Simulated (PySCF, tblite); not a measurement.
# C4H10B2FN: geometry, infrared bands and NMR shifts

Wanted: the infrared bands and NMR shifts of C4H10B2FN (`BN(CBF)CC=C`), by calculation.

Programs: tblite 0.8.0 and PySCF 2.14.0, with density-fitted response routines of our own. Each step states its level of theory. These are calculated values for one molecule in the gas phase, unless marked as measured. Atoms count from 0, in the outputs and in this text.

### 1 Starting geometry

18 atoms, charge 0, multiplicity 1; geometry from: force field or distance geometry start.

Bonds of the start (Å): B0–N1 1.51, N1–C2 1.44, C2–B3 1.57, B3–F4 1.47, N1–C5 1.44, C5–C6 1.49, C6–C7 1.32, B0–H8 1.20, B0–H9 1.19, C2–H10 1.10, C2–H11 1.12, B3–H12 1.22, C5–H13 1.12, C5–H14 1.11, C6–H15 1.09, C7–H16 1.08, C7–H17 1.07.

### 2 Relaxing the molecule with GFN2-xTB

Job settings and geometry (Å):

```
{"job": {"kind": "relax", "xc": "GFN2-xTB", "basis": "xTB"}, "charge": 0, "multiplicity": 1}
B      0.645100     1.818800     1.002100
N      0.264900     0.763900    -0.014300
C      1.410900     0.084200    -0.573000
B      2.202300    -0.608900     0.588300
F      3.322700    -1.472200     0.199800
C     -0.795600    -0.106000     0.417400
C     -1.494300    -0.784500    -0.705600
C     -2.787800    -0.632900    -0.939200
H      0.118500     2.884500     0.878400
H      1.769400     1.795700     1.387100
H      1.167700    -0.550500    -1.432700
H      2.075000     0.901600    -0.959700
H      1.535700    -1.129200     1.461200
H     -1.539900     0.541600     0.947700
H     -0.467400    -0.898100     1.120600
H     -0.868700    -1.433300    -1.317100
H     -3.212300    -1.170500    -1.776300
H     -3.355100     0.002000    -0.296200
```

The run is started by

```console
> OMP_NUM_THREADS=1 python probes_run.py task.json out
```

This one command runs all jobs of the session in turn.

The log of the run:

```text
step      E/eV     max force
  0    -646.26662    4.484
  1    -646.86606    2.824
  2    -647.09155    3.983
  3    -647.29307    0.912
  4    -647.39959    0.727
  5    -647.46670    0.915
  6    -647.50465    0.875
  7    -647.58766    0.838
  8    -647.67329    1.094
  9    -647.76377    1.169
 10    -647.84362    0.960
 11    -647.92577    0.807
 12    -648.00766    0.783
 13    -648.06732    0.841
 14    -648.10680    0.562
 15    -648.13652    0.406
 16    -648.16083    0.528
 17    -648.18016    0.457
 18    -648.19285    0.503
 19    -648.20516    0.247
 20    -648.21716    0.243
 21    -648.22357    0.212
 22    -648.23171    0.199
 23    -648.23767    0.170
 24    -648.24290    0.228
 25    -648.24754    0.178
 26    -648.25175    0.149
 27    -648.25490    0.114
 28    -648.25721    0.148
 29    -648.25925    0.140
 30    -648.26165    0.181
 31    -648.26461    0.147
 32    -648.26848    0.150
 33    -648.27321    0.148
 34    -648.27858    0.193
 35    -648.28397    0.186
 36    -648.28879    0.153
 37    -648.29258    0.144
 38    -648.29591    0.124
 39    -648.29884    0.121
 40    -648.30148    0.138
 41    -648.30403    0.149
 42    -648.30699    0.140
 43    -648.31053    0.135
 44    -648.31425    0.132
 45    -648.31749    0.144
 46    -648.32033    0.122
 47    -648.32287    0.118
 48    -648.32509    0.112
 49    -648.32686    0.115
 50    -648.32848    0.116
 51    -648.33026    0.117
 52    -648.33257    0.122
 53    -648.33499    0.126
 54    -648.33737    0.117
 55    -648.33944    0.091
 56    -648.34135    0.106
 57    -648.34308    0.109
 58    -648.34491    0.128
 59    -648.34700    0.111
 60    -648.34928    0.114
 61    -648.35117    0.113
 62    -648.35259    0.080
 63    -648.35349    0.087
 64    -648.35426    0.064
 65    -648.35497    0.079
 66    -648.35555    0.078
 67    -648.35598    0.064
 68    -648.35636    0.054
 69    -648.35668    0.044
 70    -648.35690    0.038
 71    -648.35706    0.032
 72    -648.35720    0.029
 73    -648.35733    0.026
 74    -648.35742    0.025
 75    -648.35748    0.016
 76    -648.35752    0.015
 77    -648.35758    0.024
 78    -648.35765    0.026
 79    -648.35770    0.019
 80    -648.35776    0.021
 81    -648.35781    0.021
 82    -648.35789    0.031
 83    -648.35799    0.037
 84    -648.35809    0.027
 85    -648.35818    0.024
 86    -648.35825    0.025
 87    -648.35832    0.023
 88    -648.35838    0.020
 89    -648.35844    0.018
 90    -648.35851    0.017
 91    -648.35857    0.018
 92    -648.35864    0.022
 93    -648.35872    0.030
 94    -648.35885    0.042
 95    -648.35900    0.044
 96    -648.35914    0.030
 97    -648.35924    0.022
 98    -648.35931    0.025
 99    -648.35940    0.027
100    -648.35954    0.032
101    -648.35973    0.032
102    -648.35992    0.026
103    -648.36007    0.022
104    -648.36018    0.029
105    -648.36027    0.027
106    -648.36035    0.018
107    -648.36043    0.019
108    -648.36051    0.024
109    -648.36061    0.026
110    -648.36073    0.034
111    -648.36087    0.031
112    -648.36100    0.030
113    -648.36110    0.018
114    -648.36117    0.016
115    -648.36121    0.019
116    -648.36125    0.016
117    -648.36129    0.016
118    -648.36132    0.015
119    -648.36135    0.014
120    -648.36138    0.012
121    -648.36140    0.014
122    -648.36142    0.011
123    -648.36144    0.009
```

Hardware: 1 thread of Arm Neoverse N1, shared host.

Along the way: (not every step is listed)

```tsv
step	energy from step 0 (eV)	largest force (eV/Å)
0	0.0000	4.4842
1	-0.5994	2.8238
2	-0.8249	3.9830
3	-1.0264	0.9118
4	-1.1330	0.7269
5	-1.2001	0.9153
6	-1.2380	0.8751
7	-1.3210	0.8384
8	-1.4067	1.0943
19	-1.9385	0.2470
30	-1.9950	0.1810
41	-2.0374	0.1490
52	-2.0660	0.1217
63	-2.0869	0.0869
74	-2.0908	0.0252
85	-2.0916	0.0244
96	-2.0925	0.0302
107	-2.0938	0.0190
118	-2.0947	0.0149
119	-2.0947	0.0136
120	-2.0948	0.0117
121	-2.0948	0.0137
122	-2.0948	0.0110
123	-2.0948	0.0091
```

Distances of close pairs at the start and the end, largest changes first:

```tsv
bond	before (Å)	after (Å)	change (Å)
B3–F4	1.467	1.316	-0.151
B0–N1	1.513	1.377	-0.137
B3–H12	1.215	1.174	-0.041
C5–H13	1.120	1.091	-0.029
C2–H11	1.122	1.096	-0.026
B0–H8	1.195	1.171	-0.024
N1–C5	1.438	1.456	+0.018
C5–C6	1.486	1.503	+0.017
```

The final coordinates are the input of the step that follows.

### 3 Harmonic vibrations with GFN2-xTB

Job settings and geometry (Å):

```
{"job": {"kind": "ir", "xc": "GFN2-xTB", "basis": "xTB"}, "charge": 0, "multiplicity": 1}
B      0.333268     1.957911     0.530338
N      0.381367     0.608682     0.260173
C      1.542381    -0.063417    -0.307212
B      2.327090    -1.033833     0.666799
F      3.265106    -1.796525     0.146930
C     -0.727810    -0.297187     0.521327
C     -1.482509    -0.636910    -0.733350
C     -2.732877    -0.282699    -0.959323
H     -0.633502     2.412634     1.009910
H      1.261982     2.627115     0.277289
H      1.254868    -0.588337    -1.228637
H      2.249998     0.707068    -0.634077
H      2.169852    -1.114477     1.827456
H     -1.405642     0.179325     1.230472
H     -0.334887    -1.219346     0.970928
H     -0.933138    -1.193192    -1.481628
H     -3.240276    -0.532284    -1.875857
H     -3.304032     0.271789    -0.233194
```

The log of the run:

```text
mode    cm-1     km/mol
  1      24.5      0.19
  2      41.5      1.09
  3      77.7      3.27
  4     103.6      1.25
  5     165.4      1.41
  6     243.8      1.16
  7     312.4      5.63
  8     374.2      2.33
  9     416.1     11.91
 10     442.7      3.80
 11     481.0      0.50
 12     500.4      0.20
 13     536.5      4.77
 14     657.8      2.05
 15     847.5    130.97
 16     848.6    115.43
 17     870.0      6.00
 18     897.3     22.11
 19     901.4     21.08
 20     935.4      7.05
 21     937.9      6.38
 22     968.4      4.27
 23    1020.3     17.30
 24    1047.4     48.31
 25    1107.0      5.10
 26    1122.8      0.78
 27    1178.2     13.13
 28    1209.7     53.53
 29    1223.8     56.35
 30    1239.6     81.89
 31    1279.4      2.89
 32    1313.3    242.05
 33    1318.8      1.49
 34    1411.7      0.48
 35    1431.9     19.50
 36    1455.4      2.83
 37    1488.2     95.52
 38    1716.7      5.60
 39    2606.5    163.79
 40    2615.9    102.74
 41    2634.1    194.36
 42    2886.7     30.55
 43    2891.4     56.32
 44    2941.4     24.22
 45    2995.7     22.79
 46    3055.7     41.38
 47    3100.8     18.05
 48    3125.8     48.55
```

Hardware: 1 thread of Arm Neoverse N1, shared host.

Which atoms move in the most intense modes:

```tsv
cm⁻¹	km/mol	atoms
848	131.0	H12 23 %, B3 23 %, C2 20 %, H11 10 %
849	115.4	H9 35 %, H8 35 %, B0 25 %
1240	81.9	B3 21 %, H14 15 %
1313	242.1	B3 35 %, H10 19 %, C2 18 %, H11 11 %
1488	95.5	N1 52 %, B0 31 %
2606	163.8	H9 70 %, H8 25 %
2616	102.7	H12 92 %
2634	194.4	H8 67 %, H9 22 %, B0 11 %
```

### 4 Shielding tensors: PBE0/pcSseg-1

Same as in step 3 but for these lines:

```diff
@@ -1,2 +1,2 @@
-{"job": {"kind": "ir", "xc": "GFN2-xTB", "basis": "xTB"}, "charge": 0, "multiplicity": 1}
+{"job": {"kind": "nmr", "xc": "PBE0", "basis": "pcSseg-1"}, "charge": 0, "multiplicity": 1}
 B      0.333268     1.957911     0.530338
```

Level: GIAO PBE0/pcSseg-1 NMR shielding, non-relativistic, gas phase.

The log of the run:

```text
coarse grid: 14864 points
cycle   1  E = -362.2030343520  dE =  8.041e-01  |g| = 5.316e-01  |ddm| = 3.588e+00
cycle   2  E = -362.1805856196  dE =  2.245e-02  |g| = 6.989e-01  |ddm| = 9.136e-01
cycle   3  E = -362.2616998564  dE = -8.111e-02  |g| = 9.464e-02  |ddm| = 5.075e-01
cycle   4  E = -362.2633463583  dE = -1.647e-03  |g| = 2.665e-02  |ddm| = 9.269e-02
cycle   5  E = -362.2634862455  dE = -1.399e-04  |g| = 1.155e-02  |ddm| = 2.802e-02
cycle   6  E = -362.2635154741  dE = -2.923e-05  |g| = 3.402e-03  |ddm| = 1.018e-02
cycle   7  E = -362.2635180063  dE = -2.532e-06  |g| = 6.837e-04  |ddm| = 2.790e-03
final grid: 143568 points
cycle   8  E = -362.3122486289  dE = -6.403e-05  |g| = 7.843e-03  |ddm| = 3.137e-02
cycle   9  E = -362.3122462233  dE =  2.406e-06  |g| = 8.538e-03  |ddm| = 1.443e-02
cycle  10  E = -362.3122642869  dE = -1.806e-05  |g| = 1.575e-03  |ddm| = 7.604e-03
cycle  11  E = -362.3122648309  dE = -5.439e-07  |g| = 3.097e-04  |ddm| = 1.201e-03
cycle  12  E = -362.3122648496  dE = -1.874e-08  |g| = 1.035e-04  |ddm| = 2.736e-04
cycle  13  E = -362.3122648521  dE = -2.453e-09  |g| = 3.847e-05  |ddm| = 1.066e-04
cycle  14  E = -362.3122648524  dE = -3.344e-10  |g| = 8.543e-06  |ddm| = 3.246e-05
converged SCF energy = -362.3122648524

GIAO shielding tensors (ppm)
atom      isotropic    diamagn.    paramagn.     s11        s22        s33       span
  0 B       62.978     199.322    -136.344     32.333     50.536    106.066     73.733
  1 N      108.683     324.865    -216.181    -27.582    142.759    210.874    238.456
  2 C      131.746     250.974    -119.228    104.478    126.569    164.191     59.713
  3 B       40.274     191.206    -150.932    -27.197     62.033     85.986    113.183
  4 F      170.653     462.323    -291.670    -18.018     38.585    491.393    509.411
  5 C      120.404     246.274    -125.871    103.671    109.948    147.592     43.921
  6 C       44.631     258.476    -213.845    -84.297     49.090    169.101    253.398
  7 C       62.081     253.018    -190.937    -48.981     76.375    158.849    207.831
  8 H       27.015      32.856      -5.841     24.679     26.737     29.628      4.950
  9 H       27.161      32.312      -5.151     25.122     26.806     29.554      4.432
 10 H       28.212      31.951      -3.739     23.541     28.680     32.414      8.873
 11 H       28.403      30.639      -2.236     24.055     28.933     32.221      8.166
 12 H       25.918      29.032      -3.114     23.512     25.243     28.998      5.486
 13 H       27.598      33.113      -5.515     24.226     27.499     31.069      6.843
 14 H       28.088      31.716      -3.629     24.942     28.328     30.993      6.051
 15 H       25.023      32.535      -7.512     21.997     23.426     29.647      7.650
 16 H       26.239      28.848      -2.609     23.673     25.153     29.891      6.218
 17 H       26.102      31.251      -5.149     22.735     25.568     30.004      7.270
```

Wall time 47 s (1 thread of Arm Neoverse N1, shared host); peak memory 0.83 GiB.

The references, computed at this level on geometries of the same kind, shield at (ppm): 1H TMS 31.72, 13C TMS 186.9, 19F CFCl3 170.9, 15N NH3 267.7, 11B BF3·OEt2 100.1. Their shielding less the atom's gives the shift. The references are single molecules in the gas phase, so shifts against H2O, NH3, PH3, H3PO4 or CFCl3 are not on the usual liquid scales and can be off by tens of ppm. Atoms listed in one row are averaged.

```tsv
atoms	environment	σ (ppm)	δ (ppm)	δ scaled to CDCl3
C6	alkene CH	44.6	142.3	137.0
C7	terminal =CH2 carbon	62.1	124.8	119.9
C5	allylic sp3 CH2 bonded to N	120.4	66.5	63.0
C2	sp3 CH2 bonded to B and N	131.7	55.2	51.9
H15	hydrogen on an alkene CH	25.02	6.69	6.42
H12	hydrogen on a boron bonded to C, F	25.92	5.80	–
H17	hydrogen on a terminal =CH2 carbon	26.10	5.61	5.40
H16	hydrogen on a terminal =CH2 carbon	26.24	5.48	5.27
H8, H9	hydrogen on a boron bonded to N	27.09	4.63	–
H13, H14	hydrogen on an allylic sp3 CH2 bonded to N	27.84	3.87	3.76
H10, H11	hydrogen on an sp3 CH2 bonded to B and N	28.31	3.41	3.32
B3	boron bonded to C, F, H	40.3	59.8	–
B0	boron bonded to N, 2 H	63.0	37.1	–
N1	nitrogen bonded to 2 C, B	108.7	159.0	–
F4	fluorine bonded to B	170.7	0.3	–
```

The scaled column applies a straight-line fit of computed shieldings to shifts measured in CDCl3, and one for carbons that bear F (root-mean-square error 0.16 ppm for H, 1.9 ppm for C).

The run also stored atomic charges by several schemes (e):

```tsv
atoms	Mulliken	IAO	Hirshfeld	ESP fit
B0	0.15	-0.06	0.07	0.02
N1	-0.60	-0.18	-0.09	0.07
C2	-0.21	-0.33	-0.09	-0.50
B3	0.51	0.43	0.24	0.67
F4	-0.27	-0.30	-0.12	-0.30
C5	0.03	-0.14	-0.01	-0.28
C6	-0.24	-0.14	-0.04	0.04
C7	-0.14	-0.31	-0.10	-0.51
```

Mayer bond orders: B0–N1 1.36, N1–C2 0.91, C2–B3 0.97, B3–F4 1.16, N1–C5 0.94, C5–C6 1.02, C6–C7 2.00.

### 5 Results

| quantity | value |
| --- | --- |
| strongest single infrared mode (GFN2-xTB) | 1313 cm⁻¹, 242 km/mol |
| zero-point energy (GFN2-xTB) | 87.2 kcal/mol |
| 13C shifts against TMS (PBE0/pcSseg-1) | 142.3, 124.8, 66.5, 55.2 ppm |
| 1H shifts against TMS (PBE0/pcSseg-1, means over atoms taken as alike) | 6.69, 5.80, 5.61, 5.48, 4.63, 3.87, 3.41 ppm |
| 11B shifts against BF3·OEt2 (PBE0/pcSseg-1) | 59.8, 37.1 ppm |
| 15N shifts against NH3 (PBE0/pcSseg-1) | 159.0 ppm |
| 19F shifts against CFCl3 (PBE0/pcSseg-1) | 0.3 ppm |

In words: Relaxing lowered the energy by 2.095 eV in 123 steps; the close pair that moved most is B3–F4, from 1.467 to 1.316 Å. No mode is imaginary among the 48: a minimum at this level. The strongest single mode, at 1313 cm⁻¹, moves mainly B3, H10 and C2. Unscaled tight-binding wavenumbers are off by several per cent, some by more. Its intensities can rank the bands wrongly. The most deshielded carbon is C6 (alkene CH), at 142.3 ppm: the olefinic region. The most deshielded hydrogen is H15 (hydrogen on an alkene CH), at 6.69 ppm: attached to an sp2 carbon and in the plane of the double bond. At PBE0/pcSseg-1: The largest span, 509 ppm, is at F4, where the paramagnetic term is -292 ppm.
